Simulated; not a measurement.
# CO on a two-dimensional sheet of MoS₂ of the 1T type: a probe moved over the surface at fixed height, part 2 of 3

A grid of calculations on CO on a two-dimensional sheet of MoS₂ of the 1T type (3 atoms of substrate and one adsorbate in a 1 × 1 cell), to see where the energy is lowest and how it rises around there.

DFT PBE+D3(BJ), scalar-relativistic, plane waves, PAW.

### Step 6. Grid point (0/6, 0/6) of the map's two axes

Input file input.yaml:

```yaml
crystal:
  lattice:
    - [3.1348192647, 0.0, 0.0]
    - [-1.5674096324, 2.7148331195, 0.0]
    - [0.0, 0.0, 21.7689729337]
  atoms:
    - { symbol: Mo, position: [0.0, 0.0, 0.2576826424] }
    - { symbol: S, position: [0.3333333333, 0.6666666667, 0.3316175253] }
    - { symbol: S, position: [0.6666666667, 0.3333333333, 0.1837477594] }
    - { symbol: O, position: [0.3333333333, 0.6666666667, 0.4648346509] }
    - { symbol: C, position: [0.3333333333, 0.6666666667, 0.5176621317] }
basis:
  ecutwfc: 420
kpoints:
  mp_grid: { grid: [9, 9, 1] }
hamiltonian:
  xc: pbe
  pseudopotentials: { kind: paw, paw: { folder: soft_1 } }
  dispersion: d3bj
scf:
  occupations: { method: gaussian, width: 0.1 }
output:
  forces: true
  eigenvalues: true
efield:
  axis: 3
  dipole_correction: true
  ramp_width: 0.04
```

The run is started by

```bash
> dft run input.yaml --threads 1 --pin off --max-ram 3072MiB --backend cpu --events-out ev --progress --plain --runs-dir out
```

Log:

```text
Warning: RAYON_NUM_THREADS=1 ignored (pool sized by the plan → 1); use --threads N
[... 4 set-up lines as earlier in the session ...]
Pseudopotential: O, paw, valence charge 6, recommended cutoff 420 eV (normal), <dir>
Pseudopotential: C, paw, valence charge 4, recommended cutoff 420 eV (normal), <dir>
[... 5 set-up lines as earlier in the session ...]
Crystal: 5 atoms, lattice volume = 185.265 Å³
Basis set: ecut = 420 eV, 3613 PW (Γ), exchange–correlation on 48×48×300 points (8 copies of the dense FFT grid, shifted against one another)
Bands: 23, of which v1, the nominal top of the filled ones, is band 18 counted from 1 (17 counted from 0)
[... 1 set-up line as earlier in the session ...]
Space group: P3m1 (ITA 156), of the structure as read, at distance tolerance 5.7e-5 Å
k-points: 12 of 81 (time reversal used)
[... 2 set-up lines as earlier in the session ...]
Non-local potential: O, projectors of the file, l = 0: 2, l = 1: 2, l = 2: 1
Non-local potential: C, projectors of the file, l = 0: 2, l = 1: 2, l = 2: 1
[... 3 set-up lines as earlier in the session ...]
PAW one-centre angular grid: O, 110 points (default); XC on 64 Gauss nodes
PAW one-centre angular grid: C, 110 points (default); XC on 64 Gauss nodes
[... 2 set-up lines as earlier in the session ...]
SCF iter   1: F=—  HF=-7581.770273 eV  |F-HF|=—  |Δ(HF+E_count)|=         —  Δρ=6.57e-2  dr2=9.91e0  ethr=3.10e-3  p=-0.000 e·Å  D=-1.68e-7 V/Å  ΔV_dip=0.00 eV  dr2_dipole=1.27e-2  V_vac-E_F(+/−)=5.49/5.49 eV  ⟨swp⟩=10.9  Hψ=1824  notcnv=0
efield: sawtooth ramp at fractional position 0.8307 (placed from the atoms, in the widest stretch of the axis that holds none; the zero of the levels goes with the place), width 0.0400; the density the first Hamiltonian is built on has a dipole p = -0.000 e·Å; the dipole correction subtracts the counter field D = -1.68e-7 V/Å, which shifts the + side's vacuum level by +0.00 eV against the − side's; the planar-averaged density in the ramp window peaks in size at 2.2e-6 e/Å³
preconditioner: auto → LDOS  [metal: Δε(μ)=0.016 eV  Ē_g=8.858 eV  σ=0.100 eV  W_gap=0.09  n_scr=14 (ndim 8)  ℏωp=13.9 eV  f_vac=0.513  D(μ)=1.86/eV (n_scr^D=8)  β→1.0]
SCF iter   2: F=—  HF=-7582.634902 eV  |F-HF|=—  |Δ(HF+E_count)|=   8.65e-1  Δρ=8.92e-2  dr2=2.05e1  ethr=3.10e-3  p=0.136 e·Å  D=1.33e-1 V/Å  ΔV_dip=-2.89 eV  dr2_dipole=2.58e0  V_vac-E_F(+/−)=2.02/4.91 eV  ⟨swp⟩=4.0  Hψ=896  notcnv=0  defer=7  recentre
SCF iter   3: F=—  HF=-7579.758483 eV  |F-HF|=—  |Δ(HF+E_count)|=    2.88e0  Δρ=2.23e-2  dr2=1.44e0  ethr=3.10e-3  p=0.035 e·Å  D=3.42e-2 V/Å  ΔV_dip=-0.74 eV  dr2_dipole=3.44e-3  V_vac-E_F(+/−)=4.41/5.16 eV  ⟨swp⟩=4.0  Hψ=873  notcnv=0  defer=6
SCF iter   4: F=—  HF=-7579.562151 eV  |F-HF|=—  |Δ(HF+E_count)|=   1.96e-1  Δρ=6.17e-3  dr2=2.59e-1  ethr=3.10e-3  p=0.039 e·Å  D=3.83e-2 V/Å  ΔV_dip=-0.83 eV  dr2_dipole=1.04e-1  V_vac-E_F(+/−)=4.59/5.43 eV  ⟨swp⟩=3.5  Hψ=540  notcnv=0  defer=5
SCF iter   5: F=—  HF=-7579.534514 eV  |F-HF|=—  |Δ(HF+E_count)|=   2.76e-2  Δρ=1.47e-3  dr2=1.85e-2  ethr=7.20e-4  p=0.033 e·Å  D=3.26e-2 V/Å  ΔV_dip=-0.71 eV  dr2_dipole=8.24e-3  V_vac-E_F(+/−)=4.47/5.17 eV  ⟨swp⟩=2.7  Hψ=446  notcnv=0  defer=3
SCF iter   6: F=—  HF=-7579.532288 eV  |F-HF|=—  |Δ(HF+E_count)|=   2.23e-3  Δρ=1.15e-3  dr2=1.41e-2  ethr=5.15e-5  p=0.013 e·Å  D=1.31e-2 V/Å  ΔV_dip=-0.29 eV  dr2_dipole=2.37e-3  V_vac-E_F(+/−)=4.87/5.16 eV  ⟨swp⟩=2.2  Hψ=445  notcnv=0  defer=3
SCF iter   7: F=—  HF=-7579.529681 eV  |F-HF|=—  |Δ(HF+E_count)|=   2.61e-3  Δρ=5.20e-4  dr2=4.18e-3  ethr=3.91e-5  p=0.010 e·Å  D=1.01e-2 V/Å  ΔV_dip=-0.22 eV  dr2_dipole=1.83e-3  V_vac-E_F(+/−)=4.95/5.17 eV  ⟨swp⟩=1.7  Hψ=395  notcnv=0  defer=3
SCF iter   8: F=—  HF=-7579.528127 eV  |F-HF|=—  |Δ(HF+E_count)|=   1.55e-3  Δρ=4.38e-4  dr2=8.10e-4  ethr=1.16e-5  p=-0.001 e·Å  D=-7.87e-4 V/Å  ΔV_dip=0.02 eV  dr2_dipole=2.32e-4  V_vac-E_F(+/−)=5.18/5.16 eV  ⟨swp⟩=2.2  Hψ=455  notcnv=0  defer=2
SCF iter   9: F=—  HF=-7579.527845 eV  |F-HF|=—  |Δ(HF+E_count)|=   2.82e-4  Δρ=1.15e-4  dr2=1.25e-4  ethr=2.25e-6  p=-0.004 e·Å  D=-4.31e-3 V/Å  ΔV_dip=0.09 eV  dr2_dipole=5.98e-5  V_vac-E_F(+/−)=5.25/5.16 eV  ⟨swp⟩=2.2  Hψ=467  notcnv=0  defer=2
SCF iter  10: F=—  HF=-7579.527789 eV  |F-HF|=—  |Δ(HF+E_count)|=   5.63e-5  Δρ=3.85e-5  dr2=1.04e-5  ethr=3.47e-7  p=-0.007 e·Å  D=-6.72e-3 V/Å  ΔV_dip=0.15 eV  dr2_dipole=3.43e-6  V_vac-E_F(+/−)=5.30/5.16 eV  ⟨swp⟩=2.0  Hψ=399  notcnv=0  defer=2
SCF iter  11: F=—  HF=-7579.527626 eV  |F-HF|=—  |Δ(HF+E_count)|=   1.63e-4  Δρ=1.50e-5  dr2=5.68e-7  ethr=2.90e-8  p=-0.008 e·Å  D=-7.43e-3 V/Å  ΔV_dip=0.16 eV  dr2_dipole=1.02e-8  V_vac-E_F(+/−)=5.32/5.16 eV  ⟨swp⟩=2.0  Hψ=415  notcnv=0  defer=2
SCF iter  12: F=-7579.527626 eV  HF=-7579.527626 eV  |F-HF|=2.36e-8  |Δ(HF+E_count)|=   8.31e-9  Δρ=2.54e-6  dr2=1.07e-8  ethr=2.78e-10  p=-0.008 e·Å  D=-7.51e-3 V/Å  ΔV_dip=0.16 eV  dr2_dipole=9.53e-10  V_vac-E_F(+/−)=5.32/5.16 eV  ⟨swp⟩=9.3  Hψ=1652  notcnv=0
SCF 1 converged in 12 iterations: F = -7579.527626 eV  dr2 = 1.07e-8
SCF converged after 12 iterations
Free energy (F): -7579.527626 eV
Harris-Foulkes:  -7579.527626 eV  (|F-HF|=2.36e-8)
Internal energy: -7579.522964 eV  (E = F + TS)
E sigma→0 (E₀):  -7579.525295 eV
Entropy (-TS):   -0.004662 eV (-0.932 meV/atom)
Fermi energy:    0.718211 eV
Dipole field:    D = -0.007468 V/Å  (p = -0.007646 e·Å, saw-weighted, corrected)
Work function:   Φ+ = 5.3196 eV   Φ− = 5.1570 eV
Levels:          The Fermi level and band energies are counted from a zero that moves with the ramp; work functions are not
--- Per-component energies (eV) ---
  E_band       = -523.578510
  E_kinetic    = 878.422763
  E_local      = -21247.821526  (includes V_loc(G=0)·N_el)
  E_nonlocal   = 296.322070
  E_hartree    = 10153.441452
  E_xc         = -468.167339
  E_vxc        = -528.173560  (∫ρ·V_xc dr)
  E_paw        = -4690.791888  (= ΣΔE_a)
  E_vpaw       = -229.036915  (= ΣTr[D̂ρ^β])
  E_aug_tail   = 0.000812  (compensation charges beyond the density's cutoff)
  E_efield     = 0.000029  (sawtooth field / dipole correction)
  E_vefield    = -0.173229  (∫n·V_field dr)
  E_ewald      = 7500.265312
  E_disp       = -1.194648  (pairwise vdW)
  E_smearing   = -0.004662  (= −TS)
  E_closure    = -0.000000  (closes the sum)
  Σ components = -7579.527626   (vs F -7579.527626, Δ=0.00e0)
--- Forces (eV/Å), atoms counted from 1 ---
  atom   1  Mo     0.00000000    -0.00000000     0.00567325
  atom   2  S      0.00000000     0.00000000    -0.41313095
  atom   3  S     -0.00000000     0.00000000     0.02760261
  atom   4  O      0.00000000    -0.00000000     1.88815823
  atom   5  C     -0.00000000     0.00000000    -1.50820648
  max |Σ_I F_I| component: 9.66e-5 eV/Å
--- Band table (eV; the first three rows and the last of 12) ---
  k-point 0: bands = ["-60.9698", "-35.0452", "-34.9034", "-34.9034", "-24.1021", "-14.1942", "-13.0878", "-9.4131", "-5.8303", "-5.8303", "-5.7108", "-4.9759", "-2.9070", "-2.9070", "-2.2513", "-0.2961", "-0.0507", "-0.0507", "0.7393", "0.7393", "4.0066", "4.0066", "4.4329"]
  k-point 1: bands = ["-60.9646", "-35.0352", "-34.9542", "-34.9150", "-24.0765", "-13.9944", "-13.0135", "-9.3599", "-6.1509", "-5.8706", "-5.4384", "-4.7350", "-3.6305", "-2.8001", "-1.7717", "-1.0720", "-0.6023", "-0.2767", "0.9688", "1.2396", "3.4516", "3.9222", "4.0663"]
  k-point 2: bands = ["-60.9512", "-35.0814", "-35.0096", "-34.9442", "-24.0108", "-13.4495", "-12.8072", "-9.2226", "-6.6899", "-5.9710", "-4.8706", "-4.4068", "-4.1877", "-3.0603", "-2.7028", "-1.4846", "-1.0310", "-0.5981", "1.2208", "1.6283", "3.0874", "3.3514", "3.9121"]
  k-point 11: bands = ["-60.9189", "-35.1980", "-35.1980", "-34.9483", "-23.8488", "-11.9613", "-11.9361", "-8.8796", "-6.9853", "-6.9850", "-4.9197", "-4.9067", "-4.7324", "-3.4358", "-3.1256", "-3.0727", "-2.9777", "1.1977", "1.2331", "1.8223", "2.3129", "2.3183", "4.0633"]
```

Wall time 6.9 s (1 thread of Arm Neoverse V1, shared host); peak memory 0.37 GiB.

From the log: work function 5.32 eV (top face), 5.16 eV (bottom face); dipole along +c -0.008 e·Å per cell.

### Step 7. The run at (0/6, 2/6) of the map's two axes

input.yaml: that of step 6 with these lines changed.

```diff
@@ -9,4 +9,4 @@
     - { symbol: S, position: [0.6666666667, 0.3333333333, 0.1837477594] }
-    - { symbol: O, position: [0.3333333333, 0.6666666667, 0.4648346509] }
-    - { symbol: C, position: [0.3333333333, 0.6666666667, 0.5176621317] }
+    - { symbol: O, position: [0.3333333333, 1.0, 0.4648346509] }
+    - { symbol: C, position: [0.3333333333, 1.0, 0.5176621317] }
 basis:
@@ -24,2 +24,6 @@
   eigenvalues: true
+  write_density: true
+  write_potential: true
+  elf: true
+  volumetric_format: npy
 efield:
```

The run is started by

```bash
> dft run input.yaml --threads 1 --pin off --max-ram 3072MiB --backend cpu --events-out ev --progress --plain --runs-dir out
```

Log:

```text
Warning: RAYON_NUM_THREADS=1 ignored (pool sized by the plan → 1); use --threads N
[... 11 set-up lines as earlier in the session ...]
Crystal: 5 atoms, lattice volume = 185.265 Å³
Basis set: ecut = 420 eV, 3613 PW (Γ), exchange–correlation on 48×48×300 points (8 copies of the dense FFT grid, shifted against one another)
Bands: 23, of which v1, the nominal top of the filled ones, is band 18 counted from 1 (17 counted from 0)
Symmetry: 1 space group operations
Space group: P1 (ITA 1), of the structure as read, at distance tolerance 5.7e-5 Å
k-points: 41 of 81 (time reversal used)
[... 11 set-up lines as earlier in the session ...]
SCF iter   1: F=—  HF=-7581.826214 eV  |F-HF|=—  |Δ(HF+E_count)|=         —  Δρ=6.56e-2  dr2=9.90e0  ethr=3.10e-3  p=-0.000 e·Å  D=-1.68e-7 V/Å  ΔV_dip=0.00 eV  dr2_dipole=9.12e-3  V_vac-E_F(+/−)=5.49/5.49 eV  ⟨swp⟩=10.8  Hψ=6196  notcnv=0
efield: sawtooth ramp at fractional position 0.8307 (placed from the atoms, in the widest stretch of the axis that holds none; the zero of the levels goes with the place), width 0.0400; the density the first Hamiltonian is built on has a dipole p = -0.000 e·Å; the dipole correction subtracts the counter field D = -1.68e-7 V/Å, which shifts the + side's vacuum level by +0.00 eV against the − side's; the planar-averaged density in the ramp window peaks in size at 2.2e-6 e/Å³
preconditioner: auto → LDOS  [metal: Δε(μ)=0.008 eV  Ē_g=8.860 eV  σ=0.100 eV  W_gap=0.05  n_scr=14 (ndim 8)  ℏωp=13.9 eV  f_vac=0.513  D(μ)=1.84/eV (n_scr^D=8)  β→1.0]
SCF iter   2: F=—  HF=-7582.598275 eV  |F-HF|=—  |Δ(HF+E_count)|=   7.72e-1  Δρ=9.12e-2  dr2=1.79e1  ethr=3.10e-3  p=0.109 e·Å  D=1.06e-1 V/Å  ΔV_dip=-2.32 eV  dr2_dipole=7.13e-1  V_vac-E_F(+/−)=2.33/4.64 eV  ⟨swp⟩=4.0  Hψ=3091  notcnv=0  defer=25
SCF iter   3: F=—  HF=-7579.773222 eV  |F-HF|=—  |Δ(HF+E_count)|=    2.83e0  Δρ=1.93e-2  dr2=9.18e-1  ethr=3.10e-3  p=-0.041 e·Å  D=-3.98e-2 V/Å  ΔV_dip=0.87 eV  dr2_dipole=8.92e-3  V_vac-E_F(+/−)=5.99/5.12 eV  ⟨swp⟩=4.1  Hψ=2800  notcnv=0  defer=5
SCF iter   4: F=—  HF=-7579.596528 eV  |F-HF|=—  |Δ(HF+E_count)|=   1.77e-1  Δρ=5.82e-3  dr2=4.26e-2  ethr=2.55e-3  p=-0.016 e·Å  D=-1.52e-2 V/Å  ΔV_dip=0.33 eV  dr2_dipole=1.86e-5  V_vac-E_F(+/−)=5.57/5.24 eV  ⟨swp⟩=3.5  Hψ=2193  notcnv=0  defer=21
SCF iter   5: F=—  HF=-7579.595188 eV  |F-HF|=—  |Δ(HF+E_count)|=   1.34e-3  Δρ=1.40e-3  dr2=3.21e-3  ethr=1.18e-4  p=-0.010 e·Å  D=-1.02e-2 V/Å  ΔV_dip=0.22 eV  dr2_dipole=2.76e-4  V_vac-E_F(+/−)=5.37/5.14 eV  ⟨swp⟩=2.7  Hψ=1771  notcnv=0  defer=21
SCF iter   6: F=—  HF=-7579.595143 eV  |F-HF|=—  |Δ(HF+E_count)|=   4.51e-5  Δρ=3.84e-4  dr2=1.88e-4  ethr=8.92e-6  p=-0.016 e·Å  D=-1.59e-2 V/Å  ΔV_dip=0.35 eV  dr2_dipole=1.08e-5  V_vac-E_F(+/−)=5.50/5.15 eV  ⟨swp⟩=2.3  Hψ=1467  notcnv=0  defer=21
SCF iter   7: F=—  HF=-7579.595224 eV  |F-HF|=—  |Δ(HF+E_count)|=   8.11e-5  Δρ=7.30e-5  dr2=6.05e-6  ethr=5.21e-7  p=-0.018 e·Å  D=-1.73e-2 V/Å  ΔV_dip=0.38 eV  dr2_dipole=1.22e-8  V_vac-E_F(+/−)=5.53/5.15 eV  ⟨swp⟩=2.6  Hψ=1835  notcnv=0  defer=21
SCF iter   8: F=—  HF=-7579.595087 eV  |F-HF|=—  |Δ(HF+E_count)|=   1.37e-4  Δρ=2.36e-5  dr2=1.25e-6  ethr=1.68e-8  p=-0.018 e·Å  D=-1.73e-2 V/Å  ΔV_dip=0.38 eV  dr2_dipole=5.13e-8  V_vac-E_F(+/−)=5.53/5.15 eV  ⟨swp⟩=2.1  Hψ=1502  notcnv=0  defer=21
SCF iter   9: F=-7579.595087 eV  HF=-7579.595087 eV  |F-HF|=7.31e-8  |Δ(HF+E_count)|=   2.08e-7  Δρ=5.16e-6  dr2=9.72e-8  ethr=2.78e-10  p=-0.018 e·Å  D=-1.72e-2 V/Å  ΔV_dip=0.37 eV  dr2_dipole=2.54e-9  V_vac-E_F(+/−)=5.53/5.15 eV  ⟨swp⟩=14.5  Hψ=8817  notcnv=0
SCF 1 converged in 9 iterations: F = -7579.595087 eV  dr2 = 9.72e-8
SCF converged after 9 iterations
Free energy (F): -7579.595087 eV
Harris-Foulkes:  -7579.595087 eV  (|F-HF|=7.31e-8)
Internal energy: -7579.590543 eV  (E = F + TS)
E sigma→0 (E₀):  -7579.592815 eV
Entropy (-TS):   -0.004544 eV (-0.909 meV/atom)
Fermi energy:    0.623667 eV
Dipole field:    D = -0.017240 V/Å  (p = -0.017651 e·Å, saw-weighted, corrected)
Work function:   Φ+ = 5.5262 eV   Φ− = 5.1509 eV
Levels:          The Fermi level and band energies are counted from a zero that moves with the ramp; work functions are not
--- Per-component energies (eV) ---
  E_band       = -525.037427
  E_kinetic    = 878.113891
  E_local      = -21243.980639  (includes V_loc(G=0)·N_el)
  E_nonlocal   = 296.270098
  E_hartree    = 10151.012551
  E_xc         = -468.064329
  E_vxc        = -528.036721  (∫ρ·V_xc dr)
  E_paw        = -4690.776760  (= ΣΔE_a)
  E_vpaw       = -229.019756  (= ΣTr[D̂ρ^β])
  E_aug_tail   = 0.000811  (compensation charges beyond the density's cutoff)
  E_efield     = 0.000152  (sawtooth field / dipole correction)
  E_vefield    = -0.399744  (∫n·V_field dr)
  E_ewald      = 7499.029459
  E_disp       = -1.195778  (pairwise vdW)
  E_smearing   = -0.004544  (= −TS)
  E_closure    = 0.000000  (closes the sum)
  Σ components = -7579.595087   (vs F -7579.595087, Δ=0.00e0)
--- Forces (eV/Å), atoms counted from 1 ---
  atom   1  Mo     0.00897212    -0.00568817     0.02372847
  atom   2  S      0.03217107    -0.05313316    -0.19356734
  atom   3  S     -0.00050237    -0.00183603     0.03440730
  atom   4  O     -0.05002524     0.07125251     1.66052189
  atom   5  C      0.00938506    -0.01059436    -1.52496529
  max |Σ_I F_I| component: 1.25e-4 eV/Å
--- Band table (eV; the first three rows and the last of 41) ---
  k-point 0: bands = ["-61.0676", "-35.1413", "-35.0025", "-35.0014", "-23.9976", "-14.2867", "-13.1771", "-9.2990", "-5.7980", "-5.7260", "-5.7209", "-4.8800", "-3.0050", "-3.0047", "-2.3570", "-0.4011", "-0.1482", "-0.1477", "0.6447", "0.6452", "3.9193", "3.9197", "4.5328"]
  k-point 1: bands = ["-61.0623", "-35.1313", "-35.0526", "-35.0137", "-23.9720", "-14.0867", "-13.1030", "-9.2455", "-6.0510", "-5.7667", "-5.5173", "-4.6389", "-3.7263", "-2.8976", "-1.8785", "-1.1730", "-0.6988", "-0.3819", "0.8779", "1.1446", "3.3735", "3.8346", "4.1664"]
  k-point 2: bands = ["-61.0489", "-35.1798", "-35.1057", "-35.0429", "-23.9063", "-13.5413", "-12.8971", "-9.1078", "-6.5880", "-5.8669", "-4.9510", "-4.4348", "-4.1590", "-3.1535", "-2.7994", "-1.6045", "-1.1273", "-0.7058", "1.1346", "1.5331", "3.1335", "3.3334", "3.8335"]
  k-point 40: bands = ["-61.0260", "-35.3667", "-35.1178", "-35.0619", "-23.7918", "-12.6382", "-12.2124", "-8.8648", "-7.2006", "-6.1489", "-5.6064", "-4.9057", "-3.7311", "-3.5607", "-3.3869", "-2.2965", "-2.1873", "-0.2568", "1.3878", "2.0256", "2.4398", "3.3642", "3.7689"]
```

Run time: 27 s. Hardware: 1 thread of Arm Neoverse V1, shared host; peak memory 0.46 GiB.

From the log: work function 5.53 eV (top face), 5.15 eV (bottom face); dipole along +c -0.018 e·Å per cell.

Plane-averaged electrostatic potential energy of an electron across the slab, counted from the Fermi level:

z (Å), V (eV) and a bar:
```
     0.00       5.15 ##############################
     0.29       5.15 ##############################
     0.58       5.15 ##############################
     1.16       5.14 ##############################
     1.45       5.13 ##############################
     1.74       5.11 #############################
     2.03       5.04 #############################
     2.32       4.89 #############################
     2.90       3.50 ############################
     3.19       0.95 ########################
     3.48      -4.43 ##################
     3.77      -8.39 #############
     4.06      -9.44 ############
     4.64      -6.51 ###############
     4.93      -8.84 #############
     5.22     -15.01 #####
     5.51     -19.11 
     5.81     -18.17 #
     6.39      -7.25 ##############
     6.68      -7.19 ###############
     6.97      -9.22 ############
     7.26      -9.28 ############
     7.55      -7.45 ##############
     8.13       2.06 ##########################
     8.42       3.82 ############################
     8.71       4.46 #############################
     9.00       4.56 #############################
     9.58       1.45 #########################
     9.87      -2.50 ####################
    10.16      -4.37 ##################
    10.45      -3.29 ###################
    10.74      -2.52 ####################
    11.32      -6.87 ###############
    11.61      -3.15 ###################
    11.90       1.86 ##########################
    12.19       4.17 ############################
    12.48       5.02 #############################
    13.06       5.46 ##############################
    13.35       5.50 ##############################
    13.64       5.52 ##############################
    13.93       5.52 ##############################
    14.22       5.52 ##############################
    14.80       5.53 ##############################
    15.09       5.53 ##############################
    15.38       5.53 ##############################
    15.67       5.53 ##############################
    15.96       5.53 ##############################
    16.54       5.53 ##############################
    16.83       5.53 ##############################
    17.12       5.53 ##############################
```

Density in a lattice plane of the grid's cell (edges 3.13 and 21.77 Å, at 0.000 of the third edge), which holds Mo and O and C.

Values in e/Å³, 12 rows by 6 columns:
```
0.00 0.00 0.00 0.00 0.00 0.00
0.00 0.00 0.00 0.00 0.00 0.00
0.00 0.00 0.00 0.00 0.00 0.00
0.00 0.00 0.00 0.00 0.00 0.00
0.01 0.04 0.06 0.04 0.01 0.01
0.17 1.19 2.80 1.16 0.18 0.05
0.02 0.11 0.20 0.11 0.03 0.01
0.14 0.21 0.43 0.60 0.43 0.21
6.98 4.28 0.53 0.24 0.53 4.28
0.08 0.14 0.32 0.47 0.32 0.14
0.00 0.00 0.00 0.00 0.00 0.00
0.00 0.00 0.00 0.00 0.00 0.00
```
Columns run along the first of these edges and rows up along the second, over one cell in 6 and 12 even steps from the bottom left corner. Atoms in the plane (fractional): Mo at (0.00, 0.26), O at (0.33, 0.46), C at (0.33, 0.52).

ELF in the same plane.

Ten even steps from '0' (0.00) to '9' (0.99):
```
000000
000000
000000
000000
000000
000000
000000
089810
799970
366630
588840
000000
026862
324642
472327
126762
016761
000100
000000
000000
```
Columns run along the first of these edges and rows up along the second, over one cell in 6 and 20 even steps from the bottom left corner. Atoms in the plane (fractional): Mo at (0.00, 0.26), O at (0.33, 0.46), C at (0.33, 0.52).

Both are smooth fields of the valence electrons: close to the nuclei they are not physical.

Outside the cores ELF peaks at 1.00 beside C, off the lines to its neighbours, 0.8 Å from C; 0.95 in the shell around S, 1.0 Å from S; 0.95 beside S, off the lines to its neighbours, 1.0 Å from S.

[end of part 2 of 3]
